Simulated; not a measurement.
# Sr: the cost of one run

Method: DFT PBE, scalar-relativistic, plane waves, PAW.

### 1 The system as given

The structure is cubic, space group Fm-3m (No. 225). Conventional cell: a = 5.063 Å, b = 5.063 Å, c = 5.063 Å, α = 90.00°, β = 90.00°, γ = 90.00°. Around Y (site symmetry m-3m) lie 12 Y at 3.58 Å.

Coordinates:

```cif
data_structure
_symmetry_space_group_name_H-M 'Fm-3m'
_symmetry_Int_Tables_number 225
_cell_length_a 5.0632
_cell_length_b 5.0632
_cell_length_c 5.0632
_cell_angle_alpha 90.000
_cell_angle_beta 90.000
_cell_angle_gamma 90.000
_cell_volume 129.80
loop_
_atom_site_label
_atom_site_type_symbol
_atom_site_symmetry_multiplicity
_atom_site_Wyckoff_symbol
_atom_site_fract_x
_atom_site_fract_y
_atom_site_fract_z
_atom_site_occupancy
Y1 Y 4 a 0.00000 0.00000 0.00000 1
```

This cell was relaxed beforehand with the same method: volume 32.45 Å³/atom, gap on the mesh none (metal).

(A quick probe on a coarse mesh, which set the mesh and smearing, is not shown.)

### 3 A loose first relaxation (Sr, the other end member)

Contents of input.yaml:

```yaml
crystal:
  lattice:
    - [0.0, 2.5785682586, 2.5785682586]
    - [2.5785682586, 0.0, 2.5785682586]
    - [2.5785682586, 2.5785682586, 0.0]
  atoms:
    - { symbol: Sr, position: [0.0, 0.0, 0.0] }
basis:
  ecutwfc: 420
kpoints:
  mp_grid: { grid: [6, 6, 6] }
hamiltonian:
  xc: pbe
scf:
  occupations: { method: gaussian, width: 0.1 }
output:
  forces: true
  stress: true
  eigenvalues: true
relax:
  adjacent_minimum: "off"
  f_tol: 0.05
  max_steps: 60
  cell: { stress_tol: 0.5 }
```

Run with:

```bash
$ dft run input.yaml --threads 1 --pin off --max-ram 2560MiB --backend cpu --events-out ev --progress --plain --runs-dir out
```

**Question.** How long does this run take on 1 thread of Intel Xeon 6975P-C (Granite Rapids), shared host, and how much memory does it need?

About 1.6 s, with a peak of 0.34 GiB.
